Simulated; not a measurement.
# Si: one candidate of a structure search, part 3 of 3

Where does this trial cell of Si go when cell and atoms are let free?

DFT PBE, scalar-relativistic, plane waves, PAW. The steps go on from the part before.

## (5) Full relaxation

The end of the coarse run is made exact in the group found at a tolerance of 0.06 Å and reduced to its primitive cell.

input.yaml

```yaml
crystal:
  lattice:
    - [1.7208036714, -1.8481098056, 0.0]
    - [1.7208036714, 1.8481098056, 0.0]
    - [0.0, 0.0, 2.5299392827]
  atoms:
    - { symbol: Si, position: [0.0, 0.0, 0.0] }
basis:
  ecutwfc: 420
kpoints:
  mp_grid: { grid: [22, 22, 22] }
hamiltonian:
  xc: pbe
scf:
  occupations: { method: gaussian, width: 0.1 }
output:
  forces: true
  stress: true
  eigenvalues: true
relax:
  adjacent_minimum: "off"
  f_tol: 0.01
  max_steps: 80
  cell: { stress_tol: 0.05 }
```

The run is started by

```
$ dft run input.yaml --threads 1 --pin off --max-ram 2560MiB --backend cpu --events-out ev --progress --plain --runs-dir out
```

The program printed:

```text
Warning: RAYON_NUM_THREADS=1 ignored (pool sized by the plan → 1); use --threads N
Engine: dft, x86_64-unknown-linux-gnu
Pseudopotentials: kind: paw
Pseudopotential: Si, paw, valence charge 4, recommended cutoff 420 eV (normal), Si.paw
Functional definition: PBE
  parameter kappa = 0.804
  parameter beta = 0.06672455060314922
  exchange = pbe_x(kappa = kappa, mu = beta*pi^2/3)
  correlation = pbe_c(beta = beta)
Crystal: 1 atoms, lattice volume = 16.092 Å³
Basis set: ecut = 420 eV, 311 PW (Γ), exchange–correlation on 36×36×36 points (8 copies of the dense FFT grid, shifted against one another)
Bands: 6, of which v1, the nominal top of the filled ones, is band 2 counted from 1 (1 counted from 0)
Symmetry: 8 space group operations
Space group: Cmmm (ITA 65), of the structure as read, at distance tolerance 2.5e-5 Å
k-points: 1596 of 10648
Non-local potential: Si, projectors of the file, l = 0: 2, l = 1: 2, l = 2: 2
PAW form: soft (Blöchl's): semilocal exchange-correlation on the pseudo side does not see the compensation charge
PAW one-centre angular grid: Si, 110 points (default); XC on 64 Gauss nodes
Initial density: superposition of atomic densities (neutral atoms: chi_scale 0, normalization atom), corrected by the library's trained network
Initial wavefunctions: pseudopotential atomic-orbital guess
Functional: x = pbe(κ = 0.804, μ = 0.2195149727645171), c = pbe(β = 0.06672455060314922)
SCF iter   1: F=—  HF=-635.456598 eV  |F-HF|=—  |Δ(HF+E_count)|=         —  Δρ=1.37e-3  dr2=1.60e-4  ethr=1.77e-3  ⟨swp⟩=5.1  Hψ=90372  notcnv=0
preconditioner: auto → none  [metal: Δε(μ)=0.009 eV  Ē_g=13.473 eV  σ=0.100 eV  W_gap=0.05  n_scr=0 (ndim 8)  ℏωp=18.5 eV  f_vac=0.000  D(μ)=0.47/eV (n_scr^D=0)]
SCF iter   2: F=—  HF=-635.456712 eV  |F-HF|=—  |Δ(HF+E_count)|=   1.14e-4  Δρ=7.34e-4  dr2=5.40e-5  ethr=4.00e-6  ⟨swp⟩=1.8  Hψ=23843  notcnv=0
SCF iter   3: F=—  HF=-635.456737 eV  |F-HF|=—  |Δ(HF+E_count)|=   2.52e-5  Δρ=1.16e-4  dr2=2.80e-6  ethr=1.35e-6  ⟨swp⟩=2.3  Hψ=12397  notcnv=0
SCF iter   4: F=—  HF=-635.456736 eV  |F-HF|=—  |Δ(HF+E_count)|=   9.56e-7  Δρ=3.99e-5  dr2=3.17e-7  ethr=7.00e-8  ⟨swp⟩=1.0  Hψ=9481  notcnv=0
iter 5 did not close the SCF: its close was put off for the readings that it lacked (scf_convergence_deferred on its scf_iter line)
SCF iter   5: F=-635.456736 eV  HF=-635.456736 eV  |F-HF|=5.40e-9  |Δ(HF+E_count)|=   1.02e-7  Δρ=7.76e-6  dr2=1.32e-8  ethr=7.94e-9  ⟨swp⟩=2.1  Hψ=12643  notcnv=0
SCF iter   6: F=-635.456736 eV  HF=-635.456736 eV  |F-HF|=4.25e-11  |Δ(HF+E_count)|=   4.22e-9  Δρ=8.75e-7  dr2=1.65e-10  ethr=3.30e-10  ⟨swp⟩=1.2  Hψ=28646  notcnv=0
SCF 1 converged in 6 iterations: F = -635.456736 eV  dr2 = 1.65e-10
relax step   1: F+E_penalty+E_count = -635.45673574 eV  Δ(F+E_penalty+E_count) = +0.000e0 eV  max|allowed force component| = 0.000e0 eV/Å  Δτ_max = 0.0000 Å  P = +0.711 GPa  Ω = 16.092 Å³  (6 SCF iters, dr2 threshold 1.00e-7 eV, accepted)
Crystal: 1 atoms, lattice volume = 16.197 Å³
Basis set: ecut = 420 eV, 315 PW (Γ), exchange–correlation on 36×36×36 points (8 copies of the dense FFT grid, shifted against one another)
Initial density: handed on by an earlier stage of this run
Initial wavefunctions: those handed on with the density
iter 1 solved again at ethr=2.43e-6 eV; its pass at ethr=3.10e-3 eV (dr2=9.72e-5 eV) is discarded
SCF iter   1: F=—  HF=-635.459126 eV  |F-HF|=—  |Δ(HF+E_count)|=         —  Δρ=9.58e-4  dr2=9.76e-5  ethr=2.43e-6  ⟨swp⟩=2.3  Hψ=99386  notcnv=0
preconditioner: auto → none  [metal: Δε(μ)=0.001 eV  Ē_g=13.426 eV  σ=0.100 eV  W_gap=0.00  n_scr=0 (ndim 8)  ℏωp=18.5 eV  f_vac=0.000  D(μ)=0.46/eV (n_scr^D=0)]
SCF iter   2: F=—  HF=-635.459099 eV  |F-HF|=—  |Δ(HF+E_count)|=   2.70e-5  Δρ=4.63e-4  dr2=2.14e-5  ethr=2.43e-6  ⟨swp⟩=1.0  Hψ=9576  notcnv=0
SCF iter   3: F=-635.459100 eV  HF=-635.459100 eV  |F-HF|=1.69e-8  |Δ(HF+E_count)|=   1.24e-6  Δρ=2.05e-5  dr2=3.31e-8  ethr=2.50e-9  ⟨swp⟩=4.4  Hψ=40951  notcnv=0
SCF 2 converged in 3 iterations: F = -635.459100 eV  dr2 = 3.31e-8
relax step   2: F+E_penalty+E_count = -635.45909997 eV  Δ(F+E_penalty+E_count) = -2.364e-3 eV  max|allowed force component| = 0.000e0 eV/Å  Δτ_max = 0.0000 Å  P = +0.149 GPa  Ω = 16.197 Å³  energy of the carried Pulay correction = -1.429e-5 eV  (3 SCF iters, dr2 threshold 1.00e-7 eV, accepted)
Crystal: 1 atoms, lattice volume = 16.252 Å³
iter 1 solved again at ethr=8.14e-6 eV; its pass at ethr=3.10e-3 eV (dr2=3.26e-4 eV) is discarded
SCF iter   1: F=—  HF=-635.460883 eV  |F-HF|=—  |Δ(HF+E_count)|=         —  Δρ=1.78e-3  dr2=3.28e-4  ethr=8.14e-6  ⟨swp⟩=1.9  Hψ=100385  notcnv=0
preconditioner: auto → none  [metal: Δε(μ)=0.007 eV  Ē_g=13.407 eV  σ=0.100 eV  W_gap=0.04  n_scr=0 (ndim 8)  ℏωp=18.4 eV  f_vac=0.000  D(μ)=0.44/eV (n_scr^D=0)]
SCF iter   2: F=—  HF=-635.460886 eV  |F-HF|=—  |Δ(HF+E_count)|=   3.06e-6  Δρ=8.65e-4  dr2=7.36e-5  ethr=8.14e-6  ⟨swp⟩=1.0  Hψ=9576  notcnv=0
SCF iter   3: F=—  HF=-635.460867 eV  |F-HF|=—  |Δ(HF+E_count)|=   1.86e-5  Δρ=3.31e-5  dr2=7.92e-8  ethr=2.50e-9  ⟨swp⟩=5.0  Hψ=58007  notcnv=0
SCF iter   4: F=-635.460867 eV  HF=-635.460867 eV  |F-HF|=1.58e-9  |Δ(HF+E_count)|=   5.61e-8  Δρ=5.31e-6  dr2=1.94e-9  ethr=1.98e-9  ⟨swp⟩=2.7  Hψ=28841  notcnv=0
SCF 3 converged in 4 iterations: F = -635.460867 eV  dr2 = 1.94e-9
relax step   3: F+E_penalty+E_count = -635.46086734 eV  Δ(F+E_penalty+E_count) = -1.767e-3 eV  max|allowed force component| = 0.000e0 eV/Å  Δτ_max = 0.0000 Å  P = -0.079 GPa  Ω = 16.252 Å³  energy of the carried Pulay correction = -2.321e-5 eV  (4 SCF iters, dr2 threshold 1.00e-7 eV, accepted)
Crystal: 1 atoms, lattice volume = 16.243 Å³
Basis set: ecut = 420 eV, 305 PW (Γ), exchange–correlation on 36×36×36 points (8 copies of the dense FFT grid, shifted against one another)
iter 1 solved again at ethr=2.84e-7 eV; its pass at ethr=3.10e-3 eV (dr2=1.14e-5 eV) is discarded
SCF iter   1: F=—  HF=-635.460973 eV  |F-HF|=—  |Δ(HF+E_count)|=         —  Δρ=3.16e-4  dr2=1.15e-5  ethr=2.84e-7  ⟨swp⟩=2.4  Hψ=94306  notcnv=0
preconditioner: auto → none  [metal: Δε(μ)=0.013 eV  Ē_g=13.411 eV  σ=0.100 eV  W_gap=0.08  n_scr=0 (ndim 8)  ℏωp=18.4 eV  f_vac=0.000  D(μ)=0.44/eV (n_scr^D=0)]
SCF iter   2: F=—  HF=-635.460947 eV  |F-HF|=—  |Δ(HF+E_count)|=   2.66e-5  Δρ=1.46e-4  dr2=2.10e-6  ethr=2.84e-7  ⟨swp⟩=1.0  Hψ=9576  notcnv=0
SCF iter   3: F=-635.460947 eV  HF=-635.460947 eV  |F-HF|=7.58e-9  |Δ(HF+E_count)|=   2.40e-7  Δρ=1.47e-5  dr2=1.77e-8  ethr=2.50e-9  ⟨swp⟩=3.3  Hψ=32009  notcnv=0
SCF 4 converged in 3 iterations: F = -635.460947 eV  dr2 = 1.77e-8
relax step   4: F+E_penalty+E_count = -635.46094692 eV  Δ(F+E_penalty+E_count) = -7.958e-5 eV  max|allowed force component| = 0.000e0 eV/Å  Δτ_max = 0.0000 Å  P = -0.026 GPa  Ω = 16.243 Å³  energy of the carried Pulay correction = -2.227e-5 eV  (3 SCF iters, dr2 threshold 1.00e-7 eV, accepted)
Crystal: 1 atoms, lattice volume = 16.237 Å³
iter 1 solved again at ethr=2.77e-7 eV; its pass at ethr=3.10e-3 eV (dr2=1.11e-5 eV) is discarded
SCF iter   1: F=—  HF=-635.461014 eV  |F-HF|=—  |Δ(HF+E_count)|=         —  Δρ=2.49e-4  dr2=1.14e-5  ethr=2.77e-7  ⟨swp⟩=1.1  Hψ=90075  notcnv=0
preconditioner: auto → none  [metal: Δε(μ)=0.008 eV  Ē_g=13.415 eV  σ=0.100 eV  W_gap=0.05  n_scr=0 (ndim 8)  ℏωp=18.4 eV  f_vac=0.000  D(μ)=0.44/eV (n_scr^D=0)]
SCF iter   2: F=—  HF=-635.460984 eV  |F-HF|=—  |Δ(HF+E_count)|=   2.99e-5  Δρ=7.90e-5  dr2=1.05e-6  ethr=2.77e-7  ⟨swp⟩=1.0  Hψ=9657  notcnv=0
SCF iter   3: F=-635.460984 eV  HF=-635.460984 eV  |F-HF|=1.34e-10  |Δ(HF+E_count)|=   3.25e-7  Δρ=6.00e-6  dr2=4.70e-9  ethr=2.50e-9  ⟨swp⟩=5.2  Hψ=49803  notcnv=0
SCF 5 converged in 3 iterations: F = -635.460984 eV  dr2 = 4.70e-9
relax step   5: F+E_penalty+E_count = -635.46098372 eV  Δ(F+E_penalty+E_count) = -3.680e-5 eV  max|allowed force component| = 0.000e0 eV/Å  Δτ_max = 0.0000 Å  P = +0.007 GPa  Ω = 16.237 Å³  energy of the carried Pulay correction = -2.128e-5 eV  (3 SCF iters, dr2 threshold 1.00e-7 eV, accepted)
Crystal: 1 atoms, lattice volume = 16.239 Å³
iter 1 solved again at ethr=3.14e-7 eV; its pass at ethr=3.10e-3 eV (dr2=1.26e-5 eV) is discarded
SCF iter   1: F=—  HF=-635.461030 eV  |F-HF|=—  |Δ(HF+E_count)|=         —  Δρ=2.65e-4  dr2=1.30e-5  ethr=3.14e-7  ⟨swp⟩=1.1  Hψ=89976  notcnv=0
preconditioner: auto → none  [metal: Δε(μ)=0.008 eV  Ē_g=13.415 eV  σ=0.100 eV  W_gap=0.04  n_scr=0 (ndim 8)  ℏωp=18.4 eV  f_vac=0.000  D(μ)=0.45/eV (n_scr^D=0)]
SCF iter   2: F=—  HF=-635.460999 eV  |F-HF|=—  |Δ(HF+E_count)|=   3.05e-5  Δρ=8.41e-5  dr2=1.18e-6  ethr=3.14e-7  ⟨swp⟩=1.0  Hψ=9648  notcnv=0
SCF iter   3: F=-635.460999 eV  HF=-635.460999 eV  |F-HF|=1.83e-10  |Δ(HF+E_count)|=   3.64e-7  Δρ=6.28e-6  dr2=5.17e-9  ethr=1.06e-9  ⟨swp⟩=3.0  Hψ=33049  notcnv=0
the search or the solves at the SCF's close seem to have found levels that the self-consistency loop had missed (the run counts 1). By its estimate they hold under 1e-12 electrons; where the run keeps them, the occupations were computed again with them
SCF 6 converged in 3 iterations: F = -635.460999 eV  dr2 = 5.17e-9
relax step   6: F+E_penalty+E_count = -635.46099871 eV  Δ(F+E_penalty+E_count) = -1.500e-5 eV  max|allowed force component| = 0.000e0 eV/Å  Δτ_max = 0.0000 Å  P = -0.005 GPa  Ω = 16.239 Å³  energy of the carried Pulay correction = -2.122e-5 eV  (3 SCF iters, dr2 threshold 4.25e-8 eV, accepted)
Initial wavefunctions: pseudopotential atomic-orbital guess (no wavefunctions were taken with the density)
iter 1 solved again at ethr=1.18e-7 eV; its pass at ethr=3.10e-3 eV (dr2=4.72e-6 eV) is discarded
SCF iter   1: F=—  HF=-635.461103 eV  |F-HF|=—  |Δ(HF+E_count)|=         —  Δρ=3.51e-5  dr2=2.14e-8  ethr=1.18e-7  ⟨swp⟩=3.1  Hψ=118213  notcnv=0
preconditioner: auto → none  [metal: Δε(μ)=0.009 eV  Ē_g=13.415 eV  σ=0.100 eV  W_gap=0.05  n_scr=0 (ndim 8)  ℏωp=18.4 eV  f_vac=0.000  D(μ)=0.45/eV (n_scr^D=0)]
SCF iter   2: F=—  HF=-635.461077 eV  |F-HF|=—  |Δ(HF+E_count)|=   2.57e-5  Δρ=1.81e-5  dr2=5.60e-9  ethr=5.35e-10  ⟨swp⟩=2.0  Hψ=12828  notcnv=0
SCF iter   3: F=—  HF=-635.461077 eV  |F-HF|=—  |Δ(HF+E_count)|=   8.53e-8  Δρ=1.23e-6  dr2=6.85e-11  ethr=1.40e-10  ⟨swp⟩=2.0  Hψ=12796  notcnv=0
SCF iter   4: F=—  HF=-635.461077 eV  |F-HF|=—  |Δ(HF+E_count)|=  1.54e-10  Δρ=4.75e-7  dr2=1.22e-11  ethr=1.00e-12  ⟨swp⟩=5.0  Hψ=27674  notcnv=0
SCF iter   5: F=-635.461077 eV  HF=-635.461077 eV  |F-HF|=1.14e-13  |Δ(HF+E_count)|=  1.08e-11  Δρ=3.65e-8  dr2=8.45e-14  ethr=1.00e-12  ⟨swp⟩=4.9  Hψ=26456  notcnv=0
SCF 7 converged in 5 iterations: F = -635.461077 eV  dr2 = 8.45e-14
relax step   7: F+E_penalty+E_count = -635.46107712 eV  Δ(F+E_penalty+E_count) = -7.840e-5 eV  max|allowed force component| = 0.000e0 eV/Å  Δτ_max = 0.0000 Å  P = +0.001 GPa  Ω = 16.239 Å³  stress off target by 2.25e-2 GPa  SCF on the basis re-selected at this cell (its energy is not comparable with the rows above)  (5 SCF iters)
basis re-selected at this cell: Δ(F+E_penalty+E_count) = -7.840e-5 eV, ΔP = +0.006 GPa vs the last step (what re-selecting the basis moved, of the pressure what is left beyond the Pulay correction that the steps carried, after the strain that the cell walked since its last selection, with what the two solves' SCF thresholds leave and, on support functions, any second-order correction that the steps lacked; it is no measure of the basis error at this ecutwfc). This SCF's stress stands 2.25e-2 GPa from its target on what of the cell is left free (relax.cell.stress_tol is 5.00e-2 GPa) and its largest allowed force component is 0.00e0 eV/Å (relax.f_tol is 1.00e-2 eV/Å): within both
SCF converged after 5 iterations
Free energy (F): -635.461077 eV
Harris-Foulkes:  -635.461077 eV  (|F-HF|=1.14e-13)
Internal energy: -635.458846 eV  (E = F + TS)
E sigma→0 (E₀):  -635.459962 eV
Entropy (-TS):   -0.002231 eV (-2.231 meV/atom)
Fermi energy:    8.772784 eV
--- Per-component energies (eV) ---
  E_band       = 14.037994
  E_kinetic    = 40.264155
  E_local      = -6.249334  (includes V_loc(G=0)·N_el)
  E_nonlocal   = 25.656501
  E_hartree    = 1.806579
  E_xc         = -55.472292
  E_vxc        = -47.127672  (∫ρ·V_xc dr)
  E_paw        = -512.394280  (= ΣΔE_a)
  E_vpaw       = -2.118821  (= ΣTr[D̂ρ^β])
  E_aug_tail   = 0.000007  (compensation charges beyond the density's cutoff)
  E_ewald      = -129.070182
  E_smearing   = -0.002231  (= −TS)
  E_closure    = 0.000000  (closes the sum)
  Σ components = -635.461077   (vs F -635.461077, Δ=0.00e0)
--- Forces (eV/Å), atoms counted from 1 ---
  atom   1  Si     0.00000000    -0.00000000     0.00000000
  max |Σ_I F_I| component: 2.47e-32 eV/Å
--- Stress (GPa, compression-positive) ---
        0.009275      -0.000000      -0.000000
       -0.000000      -0.022511       0.000000
       -0.000000       0.000000       0.016535
  P = ⅓ Tr σ = 0.0011 GPa (0.011 kbar)
--- Band table (eV; the first three rows and the last of 1596) ---
  k-point 0: bands = ["-4.4397", "16.1685", "16.1727", "16.3876", "16.3920", "16.4031"]
  k-point 1: bands = ["-4.3939", "14.7315", "16.2054", "16.4255", "16.4299", "17.7739"]
  k-point 2: bands = ["-4.2566", "13.1645", "16.3155", "16.5391", "16.5436", "19.1131"]
  k-point 1595: bands = ["9.2695", "9.2711", "9.2830", "12.2393", "13.8581", "13.8683"]
--- Relaxed structure (6 steps of the walk, 6 accepted, 1 SCFs on fresh bases) ---
  F+E_penalty+E_count = -635.46107712 eV   max|allowed force component| = 0.000e0 eV/Å   (the final SCF, on the basis selected at the relaxed cell)
  cell:  # Å, volume = 16.2391 Å³
    - [1.7901521950423531, -1.7914756945582717, -3.920298705600618e-18]
    - [1.7901521950423531, 1.7914756945582717, -3.92029870560059e-18]
    - [-5.763654424997722e-18, 1.8527724629012423e-32, 2.531811297804963]
  atoms:
    - { symbol: Si, position: [0.0, 0.0, 0.0] }
```

It took 96 s on 1 thread of Intel Xeon Platinum 8259CL at 2.50GHz (Skylake/Cascade Lake), shared host; peak memory 0.58 GiB.

Relaxation path:

```
step  E - E(step 1) (eV/cell)  largest force component (eV/Å)  pressure (GPa)  volume (Å³)
   1                   0.0000                          0.0000            0.71        16.09
   2                  -0.0024                          0.0000            0.15        16.20
   3                  -0.0041                          0.0000           -0.08        16.25
   4                  -0.0042                          0.0000           -0.03        16.24
   5                  -0.0042                          0.0000            0.01        16.24
   6                  -0.0043                          0.0000            0.00        16.24
   7                  -0.0043                          0.0000            0.00        16.24
```

Step 1 is the start. Step 7 repeats the geometry before it on a plane-wave basis chosen anew for that cell, so its energy need not be comparable with the rows above.

Lengths and angles in the start's conventional setting:

|  | before | after | change |
| --- | --- | --- | --- |
| a (Å) | 3.442 | 3.580 | +4.0 % |
| b (Å) | 3.696 | 3.583 | -3.1 % |
| c (Å) | 2.530 | 2.532 | +0.1 % |
| volume (Å³/atom) | 16.09 | 16.24 | +0.9 % |
| shortest distance (Å) | 2.525 | 2.532 | +0.3 % |
| space group (0.01 Å) | Cmmm | Pm-3m | changed |

Forces and stress were held to the start's 8 operations: a distortion of lower symmetry was not tested.

## (6) Results

This closing draws on all 3 parts. Changes of volume or cell count from the first structure of part 1.

| quantity | value |
| --- | --- |
| symmetry at the end (tolerance 0.05 Å) | space group Pm-3m (No. 221) |
| conventional cell | a = 2.532 Å, b = 2.532 Å, c = 2.532 Å, α = 90.00°, β = 90.00°, γ = 90.00° |
| volume | 16.24 Å³/atom |
| energy over the standard state | +0.35 eV/atom |
| gap on the mesh | none (metal) |

**Reading.** The symmetry goes from space group Cmme (No. 67) to space group Pm-3m (No. 221) (read at 0.05 Å; 0.001 Å gives Cmmm (No. 65)), and the volume per atom grows by 15.0 % from the first guess. It lies above the element's standard state, so it is metastable at best. No finished test with a distortion of lower symmetry is shown, so the end may be a saddle point.
